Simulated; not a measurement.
**Li3HfC2: from a guess to a relaxed structure**

Aim: relax a trial structure of Li3HfC2 and see where it ends.

Program: an electronic-structure code. Level of theory: DFT PBE, scalar-relativistic, plane waves, PAW. These are calculated values, not measurements.

### 1 The structure to begin with

It takes space group P6/mmm (No. 191, hexagonal). Conventional cell: a = 5.066 Å, b = 5.066 Å, c = 3.621 Å, α = 90.00°, β = 90.00°, γ = 120.00°. Around Li (site symmetry mmm) lie 2 C at 1.46 Å. Hf (site symmetry 6/mmm) is surrounded by 6 Li at 2.53 Å. Around C (site symmetry -6m2) lie 3 Li at 1.46 Å.

As a file:

```
CELL_PARAMETERS angstrom
5.06600 0.00000 0.00000
-2.53300 4.38729 0.00000
0.00000 0.00000 3.62077
ATOMIC_POSITIONS crystal
Li 0.50000 0.00000 0.50000
Li 0.00000 0.50000 0.50000
Li 0.50000 0.50000 0.50000
Hf 0.00000 0.00000 0.50000
C 0.33333 0.66667 0.50000
C 0.66667 0.33333 0.50000
```

Recipe of the guess: random cell by space group and Wyckoff sites (P6/mmm, No. 191). The dimensions are guesses.

### 2 Probe: one point on a coarse mesh

Contents of input.yaml:

```yaml
crystal:
  lattice:
    - [5.06600389, 0.0, 0.0]
    - [-2.53300195, 4.38728807, 0.0]
    - [0.0, 0.0, 3.6207693]
  atoms:
    - { symbol: Li, position: [0.5, 0.0, 0.5] }
    - { symbol: Li, position: [0.0, 0.5, 0.5] }
    - { symbol: Li, position: [0.5, 0.5, 0.5] }
    - { symbol: Hf, position: [0.0, 0.0, 0.5] }
    - { symbol: C, position: [0.33333333, 0.66666667, 0.5] }
    - { symbol: C, position: [0.66666667, 0.33333333, 0.5] }
basis:
  ecutwfc: 420
kpoints:
  mp_grid: { grid: [6, 6, 6] }
hamiltonian:
  xc: pbe
scf:
  occupations: { method: gaussian, width: 0.1 }
  lower_state_search: "off"
output:
  forces: true
  stress: true
  eigenvalues: true
```

Launch:

```bash
dft run input.yaml --threads 1 --pin off --max-ram 2048MiB --backend cpu --events-out ev --progress --plain --runs-dir out
```

What it wrote, shortened:

```text
[...]
SCF converged after 8 iterations
Free energy (F): -16819.658666 eV
[...]
E sigma→0 (E₀):  -16819.645256 eV
Entropy (-TS):   -0.026821 eV (-4.470 meV/atom)
Fermi energy:    6.806884 eV
[...]
--- Forces (eV/Å), atoms counted from 1 ---
  atom   1  Li     0.00000000     0.00000000     0.00000000
  atom   2  Li     0.00000000     0.00000000     0.00000000
  atom   3  Li     0.00000000    -0.00000000     0.00000000
  atom   4  Hf     0.00000000     0.00000000     0.00000000
  atom   5  C      0.00000000    -0.00000000     0.00000000
  atom   6  C     -0.00000000     0.00000000     0.00000000
[...]
--- Stress (GPa, compression-positive) ---
       56.171289      -0.000000       0.000000
       -0.000000      56.171289       0.000000
        0.000000       0.000000      -6.161495
  P = ⅓ Tr σ = 35.3937 GPa (353.937 kbar)
--- Band table (eV; the first three rows and the last of 28) ---
  k-point 0: bands = ["-55.9372", "-37.0605", "-36.9422", "-36.9422", "-24.5535", "-24.4852", "-24.4852", "-5.9441", "-5.9441", "-5.9301", "-5.9272", "-5.9272", "-5.8502", "-5.8452", "-2.2171", "-1.3787", "4.9152", "4.9152", "5.4066", "5.8802", "5.8802", "6.3387", "8.3932", "9.2670", [...]
[...]
```

Wall time 4.3 s (1 thread of Arm Neoverse V2, shared host); peak memory 0.43 GiB.

The probe gives pressure 35.4 GPa, largest force 0.00 eV/Å, gap on this mesh none (metal). A cheap, loose relaxation comes first.

### 3 A loose first relaxation

input.yaml: that of step 2 with these lines changed.

```diff
@@ -25 +25,6 @@
   eigenvalues: true
+relax:
+  adjacent_minimum: "off"
+  f_tol: 0.04
+  max_steps: 70
+  cell: { stress_tol: 0.4 }
```

Launch:

```bash
dft run input.yaml --threads 1 --pin off --max-ram 2048MiB --backend cpu --events-out ev --progress --plain --runs-dir out
```

What it wrote:

```text
Warning: RAYON_NUM_THREADS=1 ignored (pool sized by the plan → 1); use --threads N
Engine: dft, aarch64-unknown-linux-gnu
Pseudopotentials: kind: paw
Pseudopotential: Li, paw, valence charge 3, recommended cutoff 420 eV (normal), Li.paw
Pseudopotential: Hf, paw, valence charge 26, recommended cutoff 420 eV (normal), Hf.paw
Pseudopotential: C, paw, valence charge 4, recommended cutoff 420 eV (normal), C.paw
Functional definition: PBE
  parameter kappa = 0.804
  parameter beta = 0.06672455060314922
  exchange = pbe_x(kappa = kappa, mu = beta*pi^2/3)
  correlation = pbe_c(beta = beta)
Crystal: 6 atoms, lattice volume = 80.475 Å³
Basis set: ecut = 420 eV, 1567 PW (Γ), exchange–correlation on 72×72×50 points (8 copies of the dense FFT grid, shifted against one another)
Bands: 28, of which v1, the nominal top of the filled ones, is band 22 counted from 1 (21 counted from 0)
Symmetry: 24 space group operations
Space group: P6/mmm (ITA 191), of the structure as read, at distance tolerance 4.3e-5 Å
k-points: 28 of 216
Non-local potential: Li, projectors of the file, l = 0: 3, l = 1: 2, l = 2: 1
Non-local potential: Hf, projectors of the file, l = 0: 3, l = 1: 2, l = 2: 2, l = 3: 3
Non-local potential: C, projectors of the file, l = 0: 2, l = 1: 2, l = 2: 1
PAW form: soft (Blöchl's): semilocal exchange-correlation on the pseudo side does not see the compensation charge
PAW one-centre angular grid: Li, 110 points (default); XC on 64 Gauss nodes
PAW one-centre angular grid: Hf, 590 points (default); XC on 64 Gauss nodes
PAW one-centre angular grid: C, 110 points (default); XC on 64 Gauss nodes
Initial density: superposition of atomic densities (neutral atoms: chi_scale 0, normalization atom), corrected by the library's trained network
Initial wavefunctions: pseudopotential atomic-orbital guess
Functional: x = pbe(κ = 0.804, μ = 0.2195149727645171), c = pbe(β = 0.06672455060314922)
SCF iter   1: F=—  HF=-16819.683599 eV  |F-HF|=—  |Δ(HF+E_count)|=         —  Δρ=1.14e-2  dr2=1.03e-1  ethr=1.77e-3  ⟨swp⟩=5.3  Hψ=2881  notcnv=0
preconditioner: auto → Kerker (q_TF=auto, 2.458 Å⁻¹)  [metal: Δε(μ)=0.016 eV  Ē_g=10.226 eV  σ=0.100 eV  W_gap=0.09  n_scr=20 (ndim 8)  ℏωp=22.3 eV  f_vac=0.002  D(μ)=5.78/eV (n_scr^D=58)]
SCF iter   2: F=—  HF=-16819.665950 eV  |F-HF|=—  |Δ(HF+E_count)|=   1.76e-2  Δρ=6.64e-3  dr2=3.74e-2  ethr=2.40e-4  ⟨swp⟩=1.0  Hψ=1008  notcnv=0  defer=10
SCF iter   3: F=—  HF=-16819.661493 eV  |F-HF|=—  |Δ(HF+E_count)|=   4.46e-3  Δρ=1.74e-3  dr2=3.08e-3  ethr=8.70e-5  ⟨swp⟩=2.0  Hψ=1204  notcnv=0  defer=10
SCF iter   4: F=—  HF=-16819.658316 eV  |F-HF|=—  |Δ(HF+E_count)|=   3.18e-3  Δρ=1.08e-3  dr2=8.65e-4  ethr=7.16e-6  ⟨swp⟩=2.0  Hψ=1331  notcnv=0  defer=10
SCF iter   5: F=—  HF=-16819.658719 eV  |F-HF|=—  |Δ(HF+E_count)|=   4.03e-4  Δρ=2.37e-4  dr2=3.97e-5  ethr=2.01e-6  ⟨swp⟩=2.0  Hψ=1331  notcnv=0  defer=10
SCF iter   6: F=—  HF=-16819.658661 eV  |F-HF|=—  |Δ(HF+E_count)|=   5.79e-5  Δρ=6.42e-5  dr2=3.94e-6  ethr=9.22e-8  ⟨swp⟩=2.0  Hψ=1344  notcnv=0  defer=10
SCF iter   7: F=—  HF=-16819.658666 eV  |F-HF|=—  |Δ(HF+E_count)|=   4.64e-6  Δρ=2.19e-5  dr2=6.30e-7  ethr=9.15e-9  ⟨swp⟩=2.0  Hψ=1349  notcnv=0  defer=10
SCF iter   8: F=-16819.658666 eV  HF=-16819.658666 eV  |F-HF|=1.71e-8  |Δ(HF+E_count)|=   4.87e-8  Δρ=7.73e-6  dr2=7.54e-8  ethr=2.33e-10  ⟨swp⟩=7.2  Hψ=3566  notcnv=0
SCF 1 converged in 8 iterations: F = -16819.658666 eV  dr2 = 7.54e-8
relax step   1: F+E_penalty+E_count = -16819.65866585 eV  Δ(F+E_penalty+E_count) = +0.000e0 eV  max|allowed force component| = 4.472e-17 eV/Å  Δτ_max = 0.0000 Å  P = +35.394 GPa  Ω = 80.475 Å³  (8 SCF iters, dr2 threshold 1.00e-7 eV, accepted)
Crystal: 6 atoms, lattice volume = 87.087 Å³
Basis set: ecut = 420 eV, 1721 PW (Γ), exchange–correlation on 72×72×50 points (8 copies of the dense FFT grid, shifted against one another)
Initial density: handed on by an earlier stage of this run
Initial wavefunctions: those handed on with the density
SCF iter   1: F=—  HF=-16822.244101 eV  |F-HF|=—  |Δ(HF+E_count)|=         —  Δρ=3.04e-2  dr2=2.13e0  ethr=3.10e-3  ⟨swp⟩=5.3  Hψ=3022  notcnv=0
preconditioner: auto → Kerker (q_TF=auto, 2.426 Å⁻¹)  [metal: Δε(μ)=0.011 eV  Ē_g=10.082 eV  σ=0.100 eV  W_gap=0.06  n_scr=26 (ndim 8)  ℏωp=21.4 eV  f_vac=0.005  D(μ)=3.46/eV (n_scr^D=26)]
SCF iter   2: F=—  HF=-16822.088110 eV  |F-HF|=—  |Δ(HF+E_count)|=   1.56e-1  Δρ=1.66e-2  dr2=6.68e-1  ethr=3.10e-3  ⟨swp⟩=1.1  Hψ=1010  notcnv=0
SCF iter   3: F=—  HF=-16822.043345 eV  |F-HF|=—  |Δ(HF+E_count)|=   4.48e-2  Δρ=4.98e-3  dr2=2.57e-2  ethr=1.55e-3  ⟨swp⟩=2.0  Hψ=1308  notcnv=0  defer=26
SCF iter   4: F=—  HF=-16822.004029 eV  |F-HF|=—  |Δ(HF+E_count)|=   3.93e-2  Δρ=2.69e-3  dr2=1.25e-2  ethr=5.97e-5  ⟨swp⟩=2.6  Hψ=1556  notcnv=0  defer=32
SCF iter   5: F=—  HF=-16822.004422 eV  |F-HF|=—  |Δ(HF+E_count)|=   3.92e-4  Δρ=1.75e-3  dr2=6.30e-3  ethr=2.92e-5  ⟨swp⟩=2.0  Hψ=1297  notcnv=0  defer=32
SCF iter   6: F=—  HF=-16822.003000 eV  |F-HF|=—  |Δ(HF+E_count)|=   1.42e-3  Δρ=6.22e-4  dr2=7.60e-4  ethr=1.47e-5  ⟨swp⟩=2.1  Hψ=977  notcnv=0  defer=32
SCF iter   7: F=—  HF=-16822.002722 eV  |F-HF|=—  |Δ(HF+E_count)|=   2.78e-4  Δρ=3.14e-4  dr2=2.65e-4  ethr=1.77e-6  ⟨swp⟩=2.0  Hψ=1131  notcnv=0  defer=32
SCF iter   8: F=—  HF=-16822.002540 eV  |F-HF|=—  |Δ(HF+E_count)|=   1.82e-4  Δρ=1.32e-4  dr2=3.52e-5  ethr=6.17e-7  ⟨swp⟩=2.0  Hψ=1015  notcnv=0  defer=32
SCF iter   9: F=-16822.002529 eV  HF=-16822.002529 eV  |F-HF|=1.38e-7  |Δ(HF+E_count)|=   1.03e-5  Δρ=2.01e-5  dr2=5.59e-7  ethr=1.40e-9  ⟨swp⟩=9.1  Hψ=4477  notcnv=0
SCF 2 converged in 9 iterations: F = -16822.002529 eV  dr2 = 5.59e-7
relax step   2: F+E_penalty+E_count = -16822.00252908 eV  Δ(F+E_penalty+E_count) = -2.344e0 eV  max|allowed force component| = 1.696e-17 eV/Å  Δτ_max = 0.0000 Å  P = +22.123 GPa  Ω = 87.087 Å³  energy of the carried Pulay correction = -5.357e-3 eV  (9 SCF iters, dr2 threshold 6.00e-7 eV, accepted)
Crystal: 6 atoms, lattice volume = 92.673 Å³
Basis set: ecut = 420 eV, 1799 PW (Γ), exchange–correlation on 72×72×50 points (8 copies of the dense FFT grid, shifted against one another)
SCF iter   1: F=—  HF=-16823.881162 eV  |F-HF|=—  |Δ(HF+E_count)|=         —  Δρ=2.83e-2  dr2=2.13e0  ethr=3.10e-3  ⟨swp⟩=6.1  Hψ=3555  notcnv=0
preconditioner: auto → Kerker (q_TF=auto, 2.401 Å⁻¹)  [metal: Δε(μ)=0.020 eV  Ē_g=9.876 eV  σ=0.100 eV  W_gap=0.11  n_scr=26 (ndim 8)  ℏωp=20.8 eV  f_vac=0.000  D(μ)=5.17/eV (n_scr^D=44)]
SCF iter   2: F=—  HF=-16823.739330 eV  |F-HF|=—  |Δ(HF+E_count)|=   1.42e-1  Δρ=1.50e-2  dr2=6.11e-1  ethr=3.10e-3  ⟨swp⟩=1.0  Hψ=1008  notcnv=0
SCF iter   3: F=—  HF=-16823.688925 eV  |F-HF|=—  |Δ(HF+E_count)|=   5.04e-2  Δρ=2.38e-3  dr2=3.83e-3  ethr=1.42e-3  ⟨swp⟩=2.0  Hψ=970  notcnv=0  defer=9
SCF iter   4: F=—  HF=-16823.692229 eV  |F-HF|=—  |Δ(HF+E_count)|=   3.30e-3  Δρ=8.69e-4  dr2=1.03e-3  ethr=8.90e-6  ⟨swp⟩=2.1  Hψ=1475  notcnv=0  defer=31
SCF iter   5: F=—  HF=-16823.691004 eV  |F-HF|=—  |Δ(HF+E_count)|=   1.23e-3  Δρ=5.05e-4  dr2=3.69e-4  ethr=2.39e-6  ⟨swp⟩=3.0  Hψ=1533  notcnv=0  defer=31
SCF iter   6: F=—  HF=-16823.690872 eV  |F-HF|=—  |Δ(HF+E_count)|=   1.32e-4  Δρ=1.28e-4  dr2=3.10e-5  ethr=8.59e-7  ⟨swp⟩=2.1  Hψ=1245  notcnv=0  defer=35
SCF iter   7: F=—  HF=-16823.690875 eV  |F-HF|=—  |Δ(HF+E_count)|=   3.43e-6  Δρ=4.77e-5  dr2=3.03e-6  ethr=7.20e-8  ⟨swp⟩=2.0  Hψ=1172  notcnv=0  defer=35
SCF iter   8: F=-16823.690876 eV  HF=-16823.690876 eV  |F-HF|=2.30e-7  |Δ(HF+E_count)|=   3.53e-7  Δρ=1.37e-5  dr2=2.84e-7  ethr=1.40e-9  ⟨swp⟩=9.8  Hψ=4044  notcnv=0
SCF 3 converged in 8 iterations: F = -16823.690876 eV  dr2 = 2.84e-7
relax step   3: F+E_penalty+E_count = -16823.69087552 eV  Δ(F+E_penalty+E_count) = -1.688e0 eV  max|allowed force component| = 4.163e-17 eV/Å  Δτ_max = 0.0000 Å  P = +12.307 GPa  Ω = 92.673 Å³  energy of the carried Pulay correction = -9.633e-3 eV  (8 SCF iters, dr2 threshold 6.00e-7 eV, accepted)
[... from here on, the SCF cycles and remarks between the steps are left out ...]
relax step   4: F+E_penalty+E_count = -16824.86559035 eV  Δ(F+E_penalty+E_count) = -1.175e0 eV  max|allowed force component| = 5.243e-17 eV/Å  Δτ_max = 0.0000 Å  P = +5.640 GPa  Ω = 95.706 Å³  energy of the carried Pulay correction = -1.197e-2 eV  (8 SCF iters, dr2 threshold 6.00e-7 eV, accepted)
relax step   5: F+E_penalty+E_count = -16825.56754545 eV  Δ(F+E_penalty+E_count) = -7.020e-1 eV  max|allowed force component| = 1.465e-16 eV/Å  Δτ_max = 0.0000 Å  P = +2.368 GPa  Ω = 95.224 Å³  energy of the carried Pulay correction = -1.181e-2 eV  (8 SCF iters, dr2 threshold 6.00e-7 eV, accepted)
relax step   6: F+E_penalty+E_count = -16826.06028058 eV  Δ(F+E_penalty+E_count) = -4.927e-1 eV  max|allowed force component| = 2.776e-17 eV/Å  Δτ_max = 0.0000 Å  P = +0.939 GPa  Ω = 92.890 Å³  energy of the carried Pulay correction = -1.033e-2 eV  (8 SCF iters, dr2 threshold 6.00e-7 eV, accepted)
relax step   7: F+E_penalty+E_count = -16826.41617837 eV  Δ(F+E_penalty+E_count) = -3.559e-1 eV  max|allowed force component| = 7.710e-18 eV/Å  Δτ_max = 0.0000 Å  P = +0.976 GPa  Ω = 89.684 Å³  energy of the carried Pulay correction = -8.154e-3 eV  (8 SCF iters, dr2 threshold 6.00e-7 eV, accepted)
relax step   8: F+E_penalty+E_count = -16826.48843964 eV  Δ(F+E_penalty+E_count) = -7.226e-2 eV  max|allowed force component| = 2.544e-17 eV/Å  Δτ_max = 0.0000 Å  P = +2.655 GPa  Ω = 86.489 Å³  energy of the carried Pulay correction = -5.903e-3 eV  (8 SCF iters, dr2 threshold 6.00e-7 eV, accepted)
relax step   9: F+E_penalty+E_count = -16826.49788117 eV  Δ(F+E_penalty+E_count) = -9.442e-3 eV  max|allowed force component| = 2.236e-17 eV/Å  Δτ_max = 0.0000 Å  P = -2.100 GPa  Ω = 92.641 Å³  energy of the carried Pulay correction = -1.046e-2 eV  (7 SCF iters, dr2 threshold 6.00e-7 eV, accepted)
relax step  10: F+E_penalty+E_count = -16826.52361569 eV  Δ(F+E_penalty+E_count) = -2.573e-2 eV  max|allowed force component| = 7.710e-18 eV/Å  Δτ_max = 0.0000 Å  P = -0.047 GPa  Ω = 89.914 Å³  energy of the carried Pulay correction = -8.450e-3 eV  (7 SCF iters, dr2 threshold 6.00e-7 eV, accepted)
relax step  11: F+E_penalty+E_count = -16826.75929419 eV  Δ(F+E_penalty+E_count) = -2.357e-1 eV  max|allowed force component| = 1.850e-17 eV/Å  Δτ_max = 0.0000 Å  P = +2.458 GPa  Ω = 89.914 Å³  stress off target by 3.54e0 GPa  SCF on the basis re-selected at this cell (its energy is not comparable with the rows above)  (8 SCF iters)
relax step  12: F+E_penalty+E_count = -16826.80302365 eV  Δ(F+E_penalty+E_count) = -4.373e-2 eV  max|allowed force component| = 9.021e-17 eV/Å  Δτ_max = 0.0000 Å  P = +0.727 GPa  Ω = 93.095 Å³  energy of the carried Pulay correction = -2.632e-3 eV  (7 SCF iters, dr2 threshold 6.00e-7 eV, accepted)
relax step  13: F+E_penalty+E_count = -16826.80679065 eV  Δ(F+E_penalty+E_count) = -3.767e-3 eV  max|allowed force component| = 1.773e-17 eV/Å  Δτ_max = 0.0000 Å  P = -0.081 GPa  Ω = 94.829 Å³  energy of the carried Pulay correction = -4.326e-3 eV  (7 SCF iters, dr2 threshold 6.00e-7 eV, accepted)
iter 1 solved again at ethr=1.14e-7 eV; its pass at ethr=3.10e-3 eV (dr2=4.90e-5 eV) is discarded
SCF iter   1: F=—  HF=-16826.811450 eV  |F-HF|=—  |Δ(HF+E_count)|=         —  Δρ=2.21e-4  dr2=2.18e-5  ethr=1.14e-7  ⟨swp⟩=3.0  Hψ=4923  notcnv=0
preconditioner: auto → Kerker (q_TF=auto, 2.391 Å⁻¹)  [metal: Δε(μ)=0.043 eV  Ē_g=9.558 eV  σ=0.100 eV  W_gap=0.23  n_scr=20 (ndim 8)  ℏωp=20.5 eV  f_vac=0.000  D(μ)=4.65/eV (n_scr^D=44)]
SCF iter   2: F=—  HF=-16826.811558 eV  |F-HF|=—  |Δ(HF+E_count)|=   1.08e-4  Δρ=1.12e-4  dr2=2.74e-6  ethr=5.07e-8  ⟨swp⟩=2.0  Hψ=1210  notcnv=0
SCF iter   3: F=—  HF=-16826.811600 eV  |F-HF|=—  |Δ(HF+E_count)|=   4.22e-5  Δρ=3.04e-5  dr2=1.74e-7  ethr=6.36e-9  ⟨swp⟩=2.0  Hψ=1145  notcnv=0
SCF iter   4: F=—  HF=-16826.811603 eV  |F-HF|=—  |Δ(HF+E_count)|=   2.49e-6  Δρ=9.86e-6  dr2=2.30e-8  ethr=4.06e-10  ⟨swp⟩=2.0  Hψ=1391  notcnv=0
iter 5 did not close the SCF: its close was put off for the readings that it lacked (scf_convergence_deferred on its scf_iter line)
SCF iter   5: F=-16826.811603 eV  HF=-16826.811603 eV  |F-HF|=2.91e-10  |Δ(HF+E_count)|=   1.44e-7  Δρ=1.60e-6  dr2=2.37e-9  ethr=5.35e-11  ⟨swp⟩=2.0  Hψ=1390  notcnv=0
SCF iter   6: F=-16826.811603 eV  HF=-16826.811603 eV  |F-HF|=3.53e-10  |Δ(HF+E_count)|=  8.26e-10  Δρ=4.47e-7  dr2=5.45e-10  ethr=5.51e-12  ⟨swp⟩=3.1  Hψ=2481  notcnv=0
SCF 14 converged in 6 iterations: F = -16826.811603 eV  dr2 = 5.45e-10
relax step  14: F+E_penalty+E_count = -16826.81160307 eV  Δ(F+E_penalty+E_count) = -4.812e-3 eV  max|allowed force component| = 2.313e-17 eV/Å  Δτ_max = 0.0000 Å  P = -0.067 GPa  Ω = 94.829 Å³  stress off target by 1.10e-1 GPa  SCF on the basis re-selected at this cell (its energy is not comparable with the rows above)  (6 SCF iters)
basis re-selected at this cell: Δ(F+E_penalty+E_count) = -4.812e-3 eV, ΔP = +0.014 GPa vs the last step (what re-selecting the basis moved, of the pressure what is left beyond the Pulay correction that the steps carried, after the strain that the cell walked since its last selection, with what the two solves' SCF thresholds leave and, on support functions, any second-order correction that the steps lacked; it is no measure of the basis error at this ecutwfc). This SCF's stress stands 1.10e-1 GPa from its target on what of the cell is left free (relax.cell.stress_tol is 4.00e-1 GPa) and its largest allowed force component is 2.31e-17 eV/Å (relax.f_tol is 4.00e-2 eV/Å): within both
SCF converged after 6 iterations
Free energy (F): -16826.811603 eV
Harris-Foulkes:  -16826.811603 eV  (|F-HF|=3.53e-10)
Internal energy: -16826.788278 eV  (E = F + TS)
E sigma→0 (E₀):  -16826.799941 eV
Entropy (-TS):   -0.023325 eV (-3.887 meV/atom)
Fermi energy:    5.877182 eV
--- Per-component energies (eV) ---
  E_band       = -556.131054
  E_kinetic    = 649.861638
  E_local      = -8712.452248  (includes V_loc(G=0)·N_el)
  E_nonlocal   = -1286.819610
  E_hartree    = 3917.804131
  E_xc         = -421.413404
  E_vxc        = -417.236351  (∫ρ·V_xc dr)
  E_paw        = -7186.275946  (= ΣΔE_a)
  E_vpaw       = 1374.905578  (= ΣTr[D̂ρ^β])
  E_aug_tail   = 0.000059  (compensation charges beyond the density's cutoff)
  E_ewald      = -3787.492899
  E_smearing   = -0.023325  (= −TS)
  E_closure    = -0.000000  (closes the sum)
  Σ components = -16826.811603   (vs F -16826.811603, Δ=0.00e0)
--- Forces (eV/Å), atoms counted from 1 ---
  atom   1  Li    -0.00000000    -0.00000000     0.00000000
  atom   2  Li    -0.00000000    -0.00000000     0.00000000
  atom   3  Li    -0.00000000    -0.00000000     0.00000000
  atom   4  Hf    -0.00000000     0.00000000     0.00000000
  atom   5  C      0.00000000    -0.00000000     0.00000000
  atom   6  C     -0.00000000     0.00000000     0.00000000
  max |Σ_I F_I| component: 2.78e-17 eV/Å
--- Stress (GPa, compression-positive) ---
       -0.045341       0.000000       0.000000
        0.000000      -0.045341       0.000000
        0.000000       0.000000      -0.110145
  P = ⅓ Tr σ = -0.0669 GPa (-0.669 kbar)
--- Band table (eV; the first three rows and the last of 28) ---
  k-point 0: bands = ["-56.9573", "-38.6833", "-38.6743", "-38.6743", "-25.7481", "-25.7481", "-24.3148", "-6.9606", "-6.9600", "-6.8492", "-6.8492", "-6.8193", "-6.8193", "-6.6729", "-3.6035", "-3.5403", "2.1975", "3.7440", "3.7440", "3.9729", "3.9729", "5.1950", "7.3995", "7.3995", "8.2570", "8.2570", "9.7391", "10.0047"]
  k-point 1: bands = ["-56.9138", "-38.6757", "-38.6670", "-38.6670", "-25.6894", "-25.6894", "-24.8455", "-6.9593", "-6.9587", "-6.8294", "-6.8294", "-6.8201", "-6.8201", "-6.7337", "-3.2283", "-3.1409", "3.5723", "4.0709", "4.0709", "4.3699", "4.3699", "6.1182", "7.5429", "7.5429", "7.6762", "7.6762", "7.9280", "8.4263"]
  k-point 2: bands = ["-56.8256", "-38.6605", "-38.6523", "-38.6523", "-25.8156", "-25.5698", "-25.5698", "-6.9569", "-6.9562", "-6.8494", "-6.8494", "-6.8227", "-6.7562", "-6.7562", "-2.2644", "-2.0678", "4.5589", "4.7040", "4.7040", "5.4344", "5.4344", "5.7021", "5.9226", "5.9226", "6.2168", "8.3116", "8.3116", "9.1091"]
  k-point 27: bands = ["-56.7810", "-38.6489", "-38.6489", "-38.6449", "-26.2635", "-25.5088", "-25.5088", "-6.9556", "-6.9548", "-6.8592", "-6.8592", "-6.8577", "-6.7208", "-6.7208", "-1.3797", "-1.3797", "3.4464", "3.4464", "4.8579", "4.8579", "5.3681", "6.0803", "6.0803", "6.1547", "8.1707", "8.1707", "8.4993", "8.6804"]
--- Relaxed structure (12 steps of the walk, 12 accepted, 2 SCFs on fresh bases) ---
  F+E_penalty+E_count = -16826.81160307 eV   max|allowed force component| = 2.313e-17 eV/Å   (the final SCF, on the basis selected at the relaxed cell)
  cell:  # Å, volume = 94.8289 Å³
    - [6.442485676566121, 3.671109406451392e-9, 0.0]
    - [-3.221242841462335, 5.579356257588083, 0.0]
    - [0.0, 0.0, 2.6381730956071414]
  atoms:
    - { symbol: Li, position: [0.49999999999999994, 0.0, 0.49999999999999994] }
    - { symbol: Li, position: [-5.551115123125783e-17, 0.49999999999999994, 0.49999999999999994] }
    - { symbol: Li, position: [0.5, 0.5, 0.49999999999999994] }
    - { symbol: Hf, position: [3.0626413029126425e-34, 5.532590935566009e-34, 0.49999999999999994] }
    - { symbol: C, position: [0.3333333333333333, 0.6666666666666665, 0.49999999999999994] }
    - { symbol: C, position: [0.6666666666666666, 0.33333333333333337, 0.49999999999999994] }
```

Run time: 66 s. Hardware: 1 thread of Arm Neoverse V2, shared host; peak memory 0.47 GiB.

Step by step:

```
step  energy from step 1 (eV/cell)  largest force component (eV/Å)  pressure (GPa)  volume (Å³)
   1                        0.0000                          0.0000           35.39        80.48
   2                       -2.3439                          0.0000           22.12        87.09
   3                       -4.0322                          0.0000           12.31        92.67
   4                       -5.2069                          0.0000            5.64        95.71
   5                       -5.9089                          0.0000            2.37        95.22
   6                       -6.4016                          0.0000            0.94        92.89
   7                       -6.7575                          0.0000            0.98        89.68
   8                       -6.8298                          0.0000            2.66        86.49
   9                       -6.8392                          0.0000           -2.10        92.64
  10                       -6.8649                          0.0000           -0.05        89.91
  11                       -7.1006                          0.0000            2.46        89.91
  12                       -7.1444                          0.0000            0.73        93.10
  13                       -7.1481                          0.0000           -0.08        94.83
  14                       -7.1529                          0.0000           -0.07        94.83
```

Step 1 is the start. Steps 11, 14 each repeat the geometry before them on a plane-wave basis chosen anew, so the energy can jump there without any move.

|  | before | after | change |
| --- | --- | --- | --- |
| a (Å) | 5.066 | 6.442 | +27.2 % |
| b (Å) | 5.066 | 6.442 | +27.2 % |
| c (Å) | 3.621 | 2.638 | -27.1 % |
| volume (Å³/atom) | 13.41 | 15.80 | +17.8 % |
| shortest distance (Å) | 1.462 | 1.860 | +27.2 % |
| space group (0.01 Å) | P6/mmm | P6/mmm | same |

Forces and stress were held to the start's 24 operations: a distortion of lower symmetry was not tested.

[end of part 1 of 2]
